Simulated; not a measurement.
Predict the output of the script below (the Python package of the program (0.2.0)).

The script, `ch3fssi_scan.py`:
```python
'''Potential curve of CH3FSSi along one bond.'''

import warnings

import dft as az
import numpy as np


def main() -> None:
    warnings.simplefilter('ignore', az.DeckWarning)

    molecule = (
        az.Crystal.molecule()
        .atom('F', (-1.9037, 0.0724, 0.4039))
        .atom('C', (-0.8069, 0.0895, -0.387))
        .atom('Si', (0.7644, 0.1985, 0.4269))
        .atom('S', (-0.0553, -1.4199, -0.7055))
        .atom('H', (-0.9645, 0.7301, -1.2559))
        .atom('H', (1.0014, -0.3367, 1.8047))
        .atom('H', (2.0258, 0.5981, -0.3328))
    )

    symbols = [site.symbol for site in molecule.cartesian_sites]
    start = np.array([site.position_ang for site in molecule.cartesian_sites])
    axis = (start[5] - start[2]) / np.linalg.norm(start[5] - start[2])
    moving = [5]
    lengths, energies = [1.317, 1.377, 1.437, 1.497, 1.557, 1.617, 1.677, 1.766], []
    for length in lengths:
        xyz = start.copy()
        xyz[moving] += (length - np.linalg.norm(start[5] - start[2])) * axis
        point = az.Crystal.molecule()
        for symbol, place in zip(symbols, xyz):
            point = point.atom(symbol, place.tolist())
        model = (
            point.calculation()
            .basis(gaussian='6-31G*')
            .correlation('mp2')  # correlation on top of the mean field
        )
        r = model.run(threads=1, backend='cpu').report
        energies.append(r['free_energy_ev'])
        print(f'r = {length:6.3f} A  E = {energies[-1]:.5f} eV  <S^2> = {abs(r["mean_field"]["state"]["spin_squared"]):.3f}')

    # quartic fit about the minimum
    fit = np.polynomial.Polynomial.fit(lengths, np.array(energies) - min(energies), 4).convert()
    roots = [r.real for r in fit.deriv().roots() if abs(r.imag) < 1e-9 and fit.deriv(2)(r.real) > 0]
    r_e = min(roots, key=lambda r: abs(r - lengths[int(np.argmin(energies))]))
    print(f'minimum of the fit at {r_e:.4f} A, force constant {fit.deriv(2)(r_e):.2f} eV/A^2')


if __name__ == '__main__':
    main()
```

```console
$ python ch3fssi_scan.py
r =  1.317 A  E = -22474.27819 eV  <S^2> = 0.000
r =  1.377 A  E = -22474.48395 eV  <S^2> = 0.000
r =  1.437 A  E = -22474.57953 eV  <S^2> = 0.000
r =  1.497 A  E = -22474.58973 eV  <S^2> = 0.000
r =  1.557 A  E = -22474.53437 eV  <S^2> = 0.000
r =  1.617 A  E = -22474.42932 eV  <S^2> = 0.000
r =  1.677 A  E = -22474.28731 eV  <S^2> = 0.000
r =  1.766 A  E = -22474.02982 eV  <S^2> = 0.000
minimum of the fit at 1.4746 A, force constant 20.18 eV/A^2
```

Total energies depend on the basis set; only differences at equal settings carry meaning. The rest of the molecule is held rigid at a force-field or estimated start geometry, and the basis set is modest; single-reference methods fail as a bond breaks. The orbitals are restricted, so S² is zero by construction. S² is that of the Hartree-Fock reference. Wall time of the script: 7.1 s on 1 thread of Arm Neoverse V1, with other jobs on the host, peak memory 0.19 GiB.
